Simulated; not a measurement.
# Zr2GaAs3: from a guess to a relaxed structure, part 2 of 3

The task: take a trial cell of Zr2GaAs3 to zero force and stress.

DFT PBE, scalar-relativistic, plane waves, PAW.

**3. Coarse relaxation**

File input.yaml:

```yaml
crystal:
  lattice:
    - [4.52923863, 0.0, 0.0]
    - [-2.26461931, 3.92243571, 0.0]
    - [0.0, 0.0, 6.88036326]
  atoms:
    - { symbol: Zr, position: [0.0, 0.0, 0.24549429] }
    - { symbol: Zr, position: [0.0, 0.0, 0.75450571] }
    - { symbol: Ga, position: [0.0, 0.0, 0.5] }
    - { symbol: As, position: [0.33333333, 0.66666667, 0.0] }
    - { symbol: As, position: [0.66666667, 0.33333333, 0.0] }
    - { symbol: As, position: [0.0, 0.0, 0.0] }
basis:
  ecutwfc: 420
kpoints:
  mp_grid: { grid: [6, 6, 4] }
hamiltonian:
  xc: pbe
scf:
  occupations: { method: gaussian, width: 0.1 }
  lower_state_search: "off"
output:
  forces: true
  stress: true
  eigenvalues: true
relax:
  adjacent_minimum: "off"
  f_tol: 0.04
  max_steps: 70
  cell: { stress_tol: 0.4 }
```

On the command line:

```
dft run input.yaml --threads 1 --pin off --max-ram 2560MiB --backend cpu --events-out ev --progress --plain --runs-dir out
```

Log:

```text
Warning: RAYON_NUM_THREADS=1 ignored (pool sized by the plan → 1); use --threads N
Engine: dft, x86_64-unknown-linux-gnu
Pseudopotentials: kind: paw
Pseudopotential: Zr, paw, valence charge 12, recommended cutoff 420 eV (normal), Zr.paw
Pseudopotential: Ga, paw, valence charge 13, recommended cutoff 420 eV (normal), Ga.paw
Pseudopotential: As, paw, valence charge 15, recommended cutoff 420 eV (normal), As.paw
Functional definition: PBE
  parameter kappa = 0.804
  parameter beta = 0.06672455060314922
  exchange = pbe_x(kappa = kappa, mu = beta*pi^2/3)
  correlation = pbe_c(beta = beta)
Crystal: 6 atoms, lattice volume = 122.234 Å³
Basis set: ecut = 420 eV, 2405 PW (Γ), exchange–correlation on 64×64×96 points (8 copies of the dense FFT grid, shifted against one another)
Bands: 50, of which v1, the nominal top of the filled ones, is band 41 counted from 1 (40 counted from 0)
Symmetry: 24 space group operations
Space group: P6/mmm (ITA 191), of the structure as read, at distance tolerance 5.0e-5 Å
k-points: 21 of 144
Non-local potential: Zr, projectors of the file, l = 0: 3, l = 1: 2, l = 2: 2, l = 3: 2
Non-local potential: Ga, projectors of the file, l = 0: 2, l = 1: 2, l = 2: 3, l = 3: 1
Non-local potential: As, projectors of the file, l = 0: 2, l = 1: 2, l = 2: 3, l = 3: 1
PAW form: soft (Blöchl's): semilocal exchange-correlation on the pseudo side does not see the compensation charge
PAW one-centre angular grid: Zr, 590 points (default); XC on 64 Gauss nodes
PAW one-centre angular grid: Ga, 590 points (default); XC on 64 Gauss nodes
PAW one-centre angular grid: As, 590 points (default); XC on 64 Gauss nodes
Initial density: superposition of atomic densities (neutral atoms: chi_scale 0, normalization atom), corrected by the library's trained network
Initial wavefunctions: pseudopotential atomic-orbital guess
Functional: x = pbe(κ = 0.804, μ = 0.2195149727645171), c = pbe(β = 0.06672455060314922)
SCF iter   1: F=—  HF=-26674.792771 eV  |F-HF|=—  |Δ(HF+E_count)|=         —  Δρ=3.00e-2  dr2=1.57e0  ethr=1.77e-3  ⟨swp⟩=6.2  Hψ=4063  notcnv=0
preconditioner: auto → LDOS  [metal: Δε(μ)=0.005 eV  Ē_g=10.896 eV  σ=0.100 eV  W_gap=0.03  n_scr=34 (ndim 8)  ℏωp=20.2 eV  f_vac=0.119  D(μ)=5.50/eV (n_scr^D=42)  β→1.0]
SCF iter   2: F=—  HF=-26674.542193 eV  |F-HF|=—  |Δ(HF+E_count)|=   2.51e-1  Δρ=1.56e-2  dr2=1.84e-1  ethr=1.77e-3  ⟨swp⟩=2.9  Hψ=2233  notcnv=0  defer=48
SCF iter   3: F=—  HF=-26674.457023 eV  |F-HF|=—  |Δ(HF+E_count)|=   8.52e-2  Δρ=4.50e-3  dr2=2.14e-2  ethr=2.24e-4  ⟨swp⟩=2.2  Hψ=1999  notcnv=0  defer=48
SCF iter   4: F=—  HF=-26674.444375 eV  |F-HF|=—  |Δ(HF+E_count)|=   1.26e-2  Δρ=1.68e-3  dr2=4.42e-3  ethr=2.61e-5  ⟨swp⟩=2.0  Hψ=1932  notcnv=0  defer=48
SCF iter   5: F=—  HF=-26674.443990 eV  |F-HF|=—  |Δ(HF+E_count)|=   3.85e-4  Δρ=6.07e-4  dr2=7.18e-4  ethr=5.39e-6  ⟨swp⟩=2.0  Hψ=1810  notcnv=0  defer=48
SCF iter   6: F=—  HF=-26674.443930 eV  |F-HF|=—  |Δ(HF+E_count)|=   6.01e-5  Δρ=2.38e-4  dr2=8.46e-5  ethr=8.76e-7  ⟨swp⟩=2.0  Hψ=1477  notcnv=0  defer=48
SCF iter   7: F=—  HF=-26674.443904 eV  |F-HF|=—  |Δ(HF+E_count)|=   2.59e-5  Δρ=9.54e-5  dr2=7.96e-6  ethr=1.03e-7  ⟨swp⟩=2.0  Hψ=1874  notcnv=0  defer=48
SCF iter   8: F=—  HF=-26674.443905 eV  |F-HF|=—  |Δ(HF+E_count)|=   1.58e-6  Δρ=2.50e-5  dr2=8.58e-7  ethr=9.70e-9  ⟨swp⟩=2.0  Hψ=1388  notcnv=0  defer=48
SCF iter   9: F=-26674.443905 eV  HF=-26674.443905 eV  |F-HF|=4.60e-8  |Δ(HF+E_count)|=   8.50e-8  Δρ=7.67e-6  dr2=5.59e-8  ethr=1.22e-10  ⟨swp⟩=10.2  Hψ=4964  notcnv=0
SCF 1 converged in 9 iterations: F = -26674.443905 eV  dr2 = 5.59e-8
relax step   1: F+E_penalty+E_count = -26674.44390527 eV  Δ(F+E_penalty+E_count) = +0.000e0 eV  max|allowed force component| = 1.479e1 eV/Å  Δτ_max = 0.0000 Å  P = +122.634 GPa  Ω = 122.234 Å³  (9 SCF iters, dr2 threshold 1.00e-7 eV, accepted)
Crystal: 6 atoms, lattice volume = 128.982 Å³
Basis set: ecut = 420 eV, 2539 PW (Γ), exchange–correlation on 64×64×96 points (8 copies of the dense FFT grid, shifted against one another)
Initial density: handed on by an earlier stage of this run
Initial wavefunctions: those handed on with the density
iter 1 solved again at ethr=9.46e-4 eV; its pass at ethr=3.10e-3 eV (dr2=7.76e-1 eV) is discarded
SCF iter   1: F=—  HF=-26685.995521 eV  |F-HF|=—  |Δ(HF+E_count)|=         —  Δρ=1.56e-2  dr2=7.80e-1  ethr=9.46e-4  ⟨swp⟩=1.0  Hψ=4720  notcnv=0
preconditioner: auto → LDOS  [metal: Δε(μ)=0.017 eV  Ē_g=10.496 eV  σ=0.100 eV  W_gap=0.09  n_scr=34 (ndim 8)  ℏωp=19.6 eV  f_vac=0.124  D(μ)=5.51/eV (n_scr^D=42)  β→1.0]
SCF iter   2: F=—  HF=-26685.848662 eV  |F-HF|=—  |Δ(HF+E_count)|=   1.47e-1  Δρ=8.49e-3  dr2=7.04e-2  ethr=9.46e-4  ⟨swp⟩=3.0  Hψ=2189  notcnv=0
SCF iter   3: F=—  HF=-26685.833528 eV  |F-HF|=—  |Δ(HF+E_count)|=   1.51e-2  Δρ=3.86e-3  dr2=2.33e-2  ethr=8.59e-5  ⟨swp⟩=2.0  Hψ=2160  notcnv=0  defer=41
SCF iter   4: F=—  HF=-26685.822488 eV  |F-HF|=—  |Δ(HF+E_count)|=   1.10e-2  Δρ=1.48e-3  dr2=6.59e-3  ethr=2.84e-5  ⟨swp⟩=2.0  Hψ=1859  notcnv=0  defer=41
SCF iter   5: F=—  HF=-26685.820633 eV  |F-HF|=—  |Δ(HF+E_count)|=   1.85e-3  Δρ=3.57e-4  dr2=2.85e-4  ethr=8.03e-6  ⟨swp⟩=2.0  Hψ=1831  notcnv=0  defer=41
SCF iter   6: F=—  HF=-26685.820592 eV  |F-HF|=—  |Δ(HF+E_count)|=   4.14e-5  Δρ=7.61e-5  dr2=7.57e-6  ethr=3.48e-7  ⟨swp⟩=2.0  Hψ=1406  notcnv=0  defer=41
SCF iter   7: F=—  HF=-26685.820594 eV  |F-HF|=—  |Δ(HF+E_count)|=   2.05e-6  Δρ=3.33e-5  dr2=1.50e-6  ethr=9.23e-9  ⟨swp⟩=2.0  Hψ=1842  notcnv=0  defer=41
SCF iter   8: F=-26685.820594 eV  HF=-26685.820595 eV  |F-HF|=1.01e-7  |Δ(HF+E_count)|=   5.17e-7  Δρ=1.01e-5  dr2=1.66e-7  ethr=7.32e-10  ⟨swp⟩=9.5  Hψ=4670  notcnv=0
SCF 2 converged in 8 iterations: F = -26685.820594 eV  dr2 = 1.66e-7
relax step   2: F+E_penalty+E_count = -26685.82059444 eV  Δ(F+E_penalty+E_count) = -1.138e1 eV  max|allowed force component| = 1.587e0 eV/Å  Δτ_max = 0.0469 Å  P = +89.969 GPa  Ω = 128.982 Å³  energy of the carried Pulay correction = -4.556e-3 eV  (8 SCF iters, dr2 threshold 6.00e-7 eV, accepted)
Crystal: 6 atoms, lattice volume = 136.106 Å³
Basis set: ecut = 420 eV, 2695 PW (Γ), exchange–correlation on 64×64×96 points (8 copies of the dense FFT grid, shifted against one another)
iter 1 solved again at ethr=5.47e-4 eV; its pass at ethr=3.10e-3 eV (dr2=4.49e-1 eV) is discarded
SCF iter   1: F=—  HF=-26693.728301 eV  |F-HF|=—  |Δ(HF+E_count)|=         —  Δρ=1.15e-2  dr2=4.51e-1  ethr=5.47e-4  ⟨swp⟩=1.1  Hψ=5415  notcnv=0
preconditioner: auto → LDOS  [metal: Δε(μ)=0.019 eV  Ē_g=10.005 eV  σ=0.100 eV  W_gap=0.11  n_scr=36 (ndim 8)  ℏωp=19.1 eV  f_vac=0.126  D(μ)=5.98/eV (n_scr^D=42)  β→1.0]
SCF iter   2: F=—  HF=-26693.637233 eV  |F-HF|=—  |Δ(HF+E_count)|=   9.11e-2  Δρ=3.94e-3  dr2=1.35e-2  ethr=5.47e-4  ⟨swp⟩=2.8  Hψ=1692  notcnv=0
SCF iter   3: F=—  HF=-26693.644046 eV  |F-HF|=—  |Δ(HF+E_count)|=   6.81e-3  Δρ=2.70e-3  dr2=7.64e-3  ethr=1.65e-5  ⟨swp⟩=2.6  Hψ=2163  notcnv=0  defer=14
SCF iter   4: F=—  HF=-26693.637297 eV  |F-HF|=—  |Δ(HF+E_count)|=   6.75e-3  Δρ=6.43e-4  dr2=7.01e-4  ethr=9.31e-6  ⟨swp⟩=2.0  Hψ=1849  notcnv=0  defer=14
SCF iter   5: F=—  HF=-26693.637454 eV  |F-HF|=—  |Δ(HF+E_count)|=   1.57e-4  Δρ=2.43e-4  dr2=9.85e-5  ethr=8.54e-7  ⟨swp⟩=2.0  Hψ=1832  notcnv=0  defer=14
SCF iter   6: F=—  HF=-26693.637420 eV  |F-HF|=—  |Δ(HF+E_count)|=   3.47e-5  Δρ=9.26e-5  dr2=8.36e-6  ethr=1.20e-7  ⟨swp⟩=2.0  Hψ=1839  notcnv=0  defer=14
SCF iter   7: F=—  HF=-26693.637424 eV  |F-HF|=—  |Δ(HF+E_count)|=   4.33e-6  Δρ=2.92e-5  dr2=1.09e-6  ethr=1.02e-8  ⟨swp⟩=2.0  Hψ=1848  notcnv=0  defer=14
SCF iter   8: F=-26693.637424 eV  HF=-26693.637424 eV  |F-HF|=1.94e-8  |Δ(HF+E_count)|=   4.87e-7  Δρ=6.92e-6  dr2=5.83e-8  ethr=7.32e-10  ⟨swp⟩=9.2  Hψ=4619  notcnv=0
SCF 3 converged in 8 iterations: F = -26693.637424 eV  dr2 = 5.83e-8
relax step   3: F+E_penalty+E_count = -26693.63742438 eV  Δ(F+E_penalty+E_count) = -7.817e0 eV  max|allowed force component| = 2.239e0 eV/Å  Δτ_max = 0.0038 Å  P = +67.042 GPa  Ω = 136.106 Å³  energy of the carried Pulay correction = -9.108e-3 eV  (8 SCF iters, dr2 threshold 6.00e-7 eV, accepted)
[... from here on, the SCF cycles and remarks between the steps are left out ...]
relax step   4: F+E_penalty+E_count = -26699.52871338 eV  Δ(F+E_penalty+E_count) = -5.891e0 eV  max|allowed force component| = 9.080e-1 eV/Å  Δτ_max = 0.0079 Å  P = +49.965 GPa  Ω = 143.519 Å³  energy of the carried Pulay correction = -1.359e-2 eV  (8 SCF iters, dr2 threshold 6.00e-7 eV, accepted)
relax step   5: F+E_penalty+E_count = -26703.78280723 eV  Δ(F+E_penalty+E_count) = -4.254e0 eV  max|allowed force component| = 8.911e-2 eV/Å  Δτ_max = 0.0049 Å  P = +35.348 GPa  Ω = 151.234 Å³  energy of the carried Pulay correction = -1.799e-2 eV  (8 SCF iters, dr2 threshold 6.00e-7 eV, accepted)
relax step   6: F+E_penalty+E_count = -26706.74061670 eV  Δ(F+E_penalty+E_count) = -2.958e0 eV  max|allowed force component| = 6.238e-1 eV/Å  Δτ_max = 0.0010 Å  P = +23.617 GPa  Ω = 159.487 Å³  energy of the carried Pulay correction = -2.245e-2 eV  (8 SCF iters, dr2 threshold 6.00e-7 eV, accepted)
relax step   7: F+E_penalty+E_count = -26708.67079932 eV  Δ(F+E_penalty+E_count) = -1.930e0 eV  max|allowed force component| = 8.466e-1 eV/Å  Δτ_max = 0.0075 Å  P = +14.432 GPa  Ω = 167.850 Å³  energy of the carried Pulay correction = -2.670e-2 eV  (7 SCF iters, dr2 threshold 6.00e-7 eV, accepted)
relax step   8: F+E_penalty+E_count = -26709.82145444 eV  Δ(F+E_penalty+E_count) = -1.151e0 eV  max|allowed force component| = 7.292e-1 eV/Å  Δτ_max = 0.0150 Å  P = +7.268 GPa  Ω = 176.393 Å³  energy of the carried Pulay correction = -3.081e-2 eV  (7 SCF iters, dr2 threshold 6.00e-7 eV, accepted)
relax step   9: F+E_penalty+E_count = -26710.31725329 eV  Δ(F+E_penalty+E_count) = -4.958e-1 eV  max|allowed force component| = 1.018e-1 eV/Å  Δτ_max = 0.0292 Å  P = +1.280 GPa  Ω = 183.526 Å³  energy of the carried Pulay correction = -3.407e-2 eV  (8 SCF iters, dr2 threshold 6.00e-7 eV, accepted)
relax step  10: F+E_penalty+E_count = -26710.34097059 eV  Δ(F+E_penalty+E_count) = -2.372e-2 eV  max|allowed force component| = 3.457e-2 eV/Å  Δτ_max = 0.0068 Å  P = +0.024 GPa  Ω = 184.667 Å³  energy of the carried Pulay correction = -3.458e-2 eV  (7 SCF iters, dr2 threshold 6.00e-7 eV, accepted)
relax step  11: F+E_penalty+E_count = -26710.34187924 eV  Δ(F+E_penalty+E_count) = -9.087e-4 eV  max|allowed force component| = 1.357e-2 eV/Å  Δτ_max = 0.0014 Å  P = -0.038 GPa  Ω = 184.406 Å³  energy of the carried Pulay correction = -3.447e-2 eV  (6 SCF iters, dr2 threshold 4.23e-7 eV, accepted)
relax step  12: F+E_penalty+E_count = -26711.53910472 eV  Δ(F+E_penalty+E_count) = -1.197e0 eV  max|allowed force component| = 1.347e-3 eV/Å  Δτ_max = 0.0000 Å  P = +6.234 GPa  Ω = 184.406 Å³  stress off target by 1.52e1 GPa  SCF on the basis re-selected at this cell (its energy is not comparable with the rows above)  (9 SCF iters)
relax step  13: F+E_penalty+E_count = -26712.02527650 eV  Δ(F+E_penalty+E_count) = -4.862e-1 eV  max|allowed force component| = 1.279e-1 eV/Å  Δτ_max = 0.0247 Å  P = +3.327 GPa  Ω = 192.536 Å³  energy of the carried Pulay correction = -1.132e-3 eV  (8 SCF iters, dr2 threshold 6.00e-7 eV, accepted)
relax step  14: F+E_penalty+E_count = -26712.25375122 eV  Δ(F+E_penalty+E_count) = -2.285e-1 eV  max|allowed force component| = 1.292e-1 eV/Å  Δτ_max = 0.0225 Å  P = +1.200 GPa  Ω = 199.435 Å³  energy of the carried Pulay correction = -2.440e-3 eV  (8 SCF iters, dr2 threshold 6.00e-7 eV, accepted)
relax step  15: F+E_penalty+E_count = -26712.28790044 eV  Δ(F+E_penalty+E_count) = -3.415e-2 eV  max|allowed force component| = 4.202e-2 eV/Å  Δτ_max = 0.0085 Å  P = +0.160 GPa  Ω = 203.236 Å³  energy of the carried Pulay correction = -3.324e-3 eV  (7 SCF iters, dr2 threshold 6.00e-7 eV, accepted)
relax step  16: F+E_penalty+E_count = -26712.28845258 eV  Δ(F+E_penalty+E_count) = -5.521e-4 eV  max|allowed force component| = 1.066e-2 eV/Å  Δτ_max = 0.0003 Å  P = +0.009 GPa  Ω = 203.756 Å³  energy of the carried Pulay correction = -3.456e-3 eV  (5 SCF iters, dr2 threshold 4.47e-7 eV, accepted)
iter 1 solved again at ethr=2.77e-7 eV; its pass at ethr=3.10e-3 eV (dr2=2.27e-4 eV) is discarded
SCF iter   1: F=—  HF=-26712.286840 eV  |F-HF|=—  |Δ(HF+E_count)|=         —  Δρ=5.07e-4  dr2=2.15e-5  ethr=2.77e-7  ⟨swp⟩=3.1  Hψ=6636  notcnv=0
preconditioner: auto → LDOS  [metal: Δε(μ)=0.042 eV  Ē_g=8.271 eV  σ=0.100 eV  W_gap=0.23  n_scr=36 (ndim 8)  ℏωp=15.6 eV  f_vac=0.088  D(μ)=7.60/eV (n_scr^D=50)  β→1.0]
SCF iter   2: F=—  HF=-26712.292555 eV  |F-HF|=—  |Δ(HF+E_count)|=   5.72e-3  Δρ=2.37e-5  dr2=5.30e-6  ethr=2.62e-8  ⟨swp⟩=3.6  Hψ=2083  notcnv=0
SCF iter   3: F=—  HF=-26712.292678 eV  |F-HF|=—  |Δ(HF+E_count)|=   1.23e-4  Δρ=1.42e-5  dr2=8.80e-7  ethr=6.47e-9  ⟨swp⟩=2.0  Hψ=1870  notcnv=0
SCF iter   4: F=—  HF=-26712.292678 eV  |F-HF|=—  |Δ(HF+E_count)|=   2.80e-7  Δρ=1.01e-5  dr2=3.04e-7  ethr=1.07e-9  ⟨swp⟩=2.0  Hψ=1869  notcnv=0
SCF iter   5: F=—  HF=-26712.292678 eV  |F-HF|=—  |Δ(HF+E_count)|=   1.39e-7  Δρ=3.74e-6  dr2=6.83e-8  ethr=3.71e-10  ⟨swp⟩=2.0  Hψ=1410  notcnv=0
SCF iter   6: F=—  HF=-26712.292678 eV  |F-HF|=—  |Δ(HF+E_count)|=   1.07e-8  Δρ=1.45e-6  dr2=7.04e-9  ethr=8.33e-11  ⟨swp⟩=2.0  Hψ=1870  notcnv=0
SCF iter   7: F=-26712.292678 eV  HF=-26712.292678 eV  |F-HF|=1.31e-10  |Δ(HF+E_count)|=  3.24e-10  Δρ=4.40e-7  dr2=5.71e-10  ethr=4.68e-12  ⟨swp⟩=4.2  Hψ=3270  notcnv=0
SCF 17 converged in 7 iterations: F = -26712.292678 eV  dr2 = 5.71e-10
relax step  17: F+E_penalty+E_count = -26712.29267839 eV  Δ(F+E_penalty+E_count) = -4.226e-3 eV  max|allowed force component| = 7.584e-3 eV/Å  Δτ_max = 0.0000 Å  P = +0.010 GPa  Ω = 203.756 Å³  stress off target by 7.57e-2 GPa  SCF on the basis re-selected at this cell (its energy is not comparable with the rows above)  (7 SCF iters)
basis re-selected at this cell: Δ(F+E_penalty+E_count) = -4.226e-3 eV, ΔP = +0.001 GPa vs the last step (what re-selecting the basis moved, of the pressure what is left beyond the Pulay correction that the steps carried, after the strain that the cell walked since its last selection, with what the two solves' SCF thresholds leave and, on support functions, any second-order correction that the steps lacked; it is no measure of the basis error at this ecutwfc). This SCF's stress stands 7.57e-2 GPa from its target on what of the cell is left free (relax.cell.stress_tol is 4.00e-1 GPa) and its largest allowed force component is 7.58e-3 eV/Å (relax.f_tol is 4.00e-2 eV/Å): within both
SCF converged after 7 iterations
Free energy (F): -26712.292678 eV
Harris-Foulkes:  -26712.292678 eV  (|F-HF|=1.31e-10)
Internal energy: -26712.254740 eV  (E = F + TS)
E sigma→0 (E₀):  -26712.273709 eV
Entropy (-TS):   -0.037938 eV (-6.323 meV/atom)
Fermi energy:    6.230949 eV
--- Per-component energies (eV) ---
  E_band       = -1370.603887
  E_kinetic    = 1077.956399
  E_local      = -15638.105284  (includes V_loc(G=0)·N_el)
  E_nonlocal   = -1430.004445
  E_hartree    = 7574.492581
  E_xc         = -623.748041
  E_vxc        = -668.358461  (∫ρ·V_xc dr)
  E_paw        = -13393.788396  (= ΣΔE_a)
  E_vpaw       = 138.922931  (= ΣTr[D̂ρ^β])
  E_aug_tail   = -0.000040  (compensation charges beyond the density's cutoff)
  E_ewald      = -4279.057512
  E_smearing   = -0.037938  (= −TS)
  E_closure    = -0.000000  (closes the sum)
  Σ components = -26712.292678   (vs F -26712.292678, Δ=0.00e0)
--- Forces (eV/Å), atoms counted from 1 ---
  atom   1  Zr     0.00000000     0.00000000     0.00758408
  atom   2  Zr    -0.00000000    -0.00000000    -0.00758408
  atom   3  Ga    -0.00000000    -0.00000000     0.00000000
  atom   4  As    -0.00000000     0.00000000     0.00000000
  atom   5  As     0.00000000    -0.00000000    -0.00000000
  atom   6  As     0.00000000     0.00000000     0.00000000
  max |Σ_I F_I| component: 1.73e-18 eV/Å
--- Stress (GPa, compression-positive) ---
       -0.022651       0.000000      -0.000000
       -0.000000      -0.022651      -0.000000
       -0.000000      -0.000000       0.075657
  P = ⅓ Tr σ = 0.0101 GPa (0.101 kbar)
--- Band table (eV; the first three rows and the last of 21) ---
  k-point 0: bands = ["-43.9319", "-43.9312", "-29.8904", "-29.8904", "-29.8607", "-29.8607", "-29.8203", "-29.8203", "-29.8192", "-29.8025", "-29.8025", "-29.7779", "-29.6743", "-29.6743", "-29.5418", "-29.5418", "-29.5334", "-22.0010", "-22.0010", "-21.9998", "-21.9998", "-21.7703", "-21.7699", "-8.4642", "-8.3201", "-8.3201", "-8.2660", "-8.2636", "-8.2636", "-2.1719", "-1.6780", "0.7135", "0.7385", "1.6511", "1.6511", "2.0584", "2.0584", "4.1811", "5.0902", "5.3417", "6.5256", "6.5256", "6.6342", "6.6342", "6.8366", "6.8366", "7.1265", "7.1265", "7.2472", "8.5220"]
  k-point 1: bands = ["-43.9319", "-43.9312", "-29.8904", "-29.8904", "-29.8607", "-29.8607", "-29.8203", "-29.8203", "-29.8192", "-29.8024", "-29.8024", "-29.7779", "-29.6743", "-29.6743", "-29.5418", "-29.5418", "-29.5334", "-22.0010", "-22.0010", "-21.9998", "-21.9998", "-21.7721", "-21.7681", "-8.4592", "-8.3201", "-8.3201", "-8.2711", "-8.2636", "-8.2636", "-2.1679", "-1.6780", "0.3775", "1.1359", "1.6518", "1.6518", "2.0585", "2.0585", "4.2046", "4.7182", "5.6976", "6.4809", "6.4809", "6.5204", "6.5204", "6.8428", "6.8428", "7.2470", "7.3871", "7.3871", "7.9484"]
  k-point 2: bands = ["-43.9319", "-43.9312", "-29.8904", "-29.8904", "-29.8607", "-29.8607", "-29.8203", "-29.8203", "-29.8192", "-29.8024", "-29.8024", "-29.7779", "-29.6743", "-29.6743", "-29.5418", "-29.5418", "-29.5334", "-22.0010", "-22.0010", "-21.9997", "-21.9997", "-21.7729", "-21.7673", "-8.4538", "-8.3201", "-8.3201", "-8.2765", "-8.2636", "-8.2636", "-2.1639", "-1.6780", "0.2449", "1.3349", "1.6526", "1.6526", "2.0585", "2.0585", "4.3100", "4.4001", "5.9498", "6.3840", "6.3840", "6.5154", "6.5154", "6.8488", "6.8488", "7.2468", "7.5559", "7.6158", "7.6158"]
  k-point 20: bands = ["-43.9315", "-43.9309", "-29.9130", "-29.8872", "-29.8872", "-29.8379", "-29.8225", "-29.8116", "-29.8116", "-29.7996", "-29.7929", "-29.7929", "-29.6672", "-29.6672", "-29.5421", "-29.5421", "-29.5337", "-22.0069", "-22.0069", "-22.0055", "-22.0055", "-21.7716", "-21.7654", "-8.3184", "-8.3184", "-8.2751", "-8.2646", "-8.2646", "-5.8615", "-5.5057", "-5.5057", "1.0061", "3.0429", "3.3825", "3.3825", "3.4254", "3.6050", "3.6050", "5.7080", "5.7080", "5.7941", "6.6138", "6.6138", "7.0841", "7.0841", "7.2640", "7.4439", "7.4439", "7.7700", "8.6805"]
--- Relaxed structure (15 steps of the walk, 15 accepted, 2 SCFs on fresh bases) ---
  F+E_penalty+E_count = -26712.29267839 eV   max|allowed force component| = 7.584e-3 eV/Å   (the final SCF, on the basis selected at the relaxed cell)
  cell:  # Å, volume = 203.7561 Å³
    - [4.718712770764636, -3.0075143224602443e-9, 0.0]
    - [-2.3593563827777344, 4.086525134147989, 0.0]
    - [0.0, 0.0, 10.566543787887284]
  atoms:
    - { symbol: Zr, position: [-8.64960740263938e-37, -5.956334645491639e-36, 0.23662256465852102] }
    - { symbol: Zr, position: [1.7535988857553484e-35, -7.138485813740835e-37, 0.7633774353414787] }
    - { symbol: Ga, position: [-5.634857815109783e-35, -3.785888107032217e-35, 0.49999999999999994] }
    - { symbol: As, position: [0.33333333333333337, 0.6666666666666666, -1.3656864431613897e-19] }
    - { symbol: As, position: [0.6666666666666665, 0.3333333333333333, -1.3656864431613897e-19] }
    - { symbol: As, position: [-5.862023304918826e-35, 9.643157166754549e-36, -1.3656864431613897e-19] }
```

Run time: 88 s. Hardware: 1 thread of INTEL XEON PLATINUM 8581C at 2.30GHz (Emerald Rapids), shared host; peak memory 0.6 GiB.

The steps of the relaxation:

| step | E - E(step 1) (eV/cell) | largest force component (eV/Å) | pressure (GPa) | volume (Å³) |
| --- | --- | --- | --- | --- |
| 1 | 0.0000 | 14.7907 | 122.63 | 122.23 |
| 2 | -11.3767 | 1.5868 | 89.97 | 128.98 |
| 3 | -19.1935 | 2.2389 | 67.04 | 136.11 |
| 4 | -25.0848 | 0.9080 | 49.96 | 143.52 |
| 5 | -29.3389 | 0.0891 | 35.35 | 151.23 |
| 6 | -32.2967 | 0.6238 | 23.62 | 159.49 |
| 7 | -34.2269 | 0.8466 | 14.43 | 167.85 |
| 8 | -35.3775 | 0.7292 | 7.27 | 176.39 |
| 9 | -35.8733 | 0.1018 | 1.28 | 183.53 |
| 10 | -35.8971 | 0.0346 | 0.02 | 184.67 |
| 11 | -35.8980 | 0.0136 | -0.04 | 184.41 |
| 12 | -37.0952 | 0.0013 | 6.23 | 184.41 |
| 13 | -37.5814 | 0.1279 | 3.33 | 192.54 |
| 14 | -37.8098 | 0.1292 | 1.20 | 199.43 |
| 15 | -37.8440 | 0.0420 | 0.16 | 203.24 |
| 16 | -37.8445 | 0.0107 | 0.01 | 203.76 |
| 17 | -37.8488 | 0.0076 | 0.01 | 203.76 |

Step 1 is the start. Steps 12, 17 each repeat the geometry before them on a plane-wave basis chosen anew, so the energy can jump there without any move.

|  | before | after | change |
| --- | --- | --- | --- |
| a (Å) | 4.529 | 4.719 | +4.2 % |
| b (Å) | 4.529 | 4.719 | +4.2 % |
| c (Å) | 6.880 | 10.567 | +53.6 % |
| volume (Å³/atom) | 20.37 | 33.96 | +66.7 % |
| shortest distance (Å) | 1.689 | 2.500 | +48.0 % |
| space group (0.01 Å) | P6/mmm | P6/mmm | same |

The run keeps the 24 symmetry operations of the start, so it could not have lowered the symmetry.

(Part 2 of 3 ends here.)
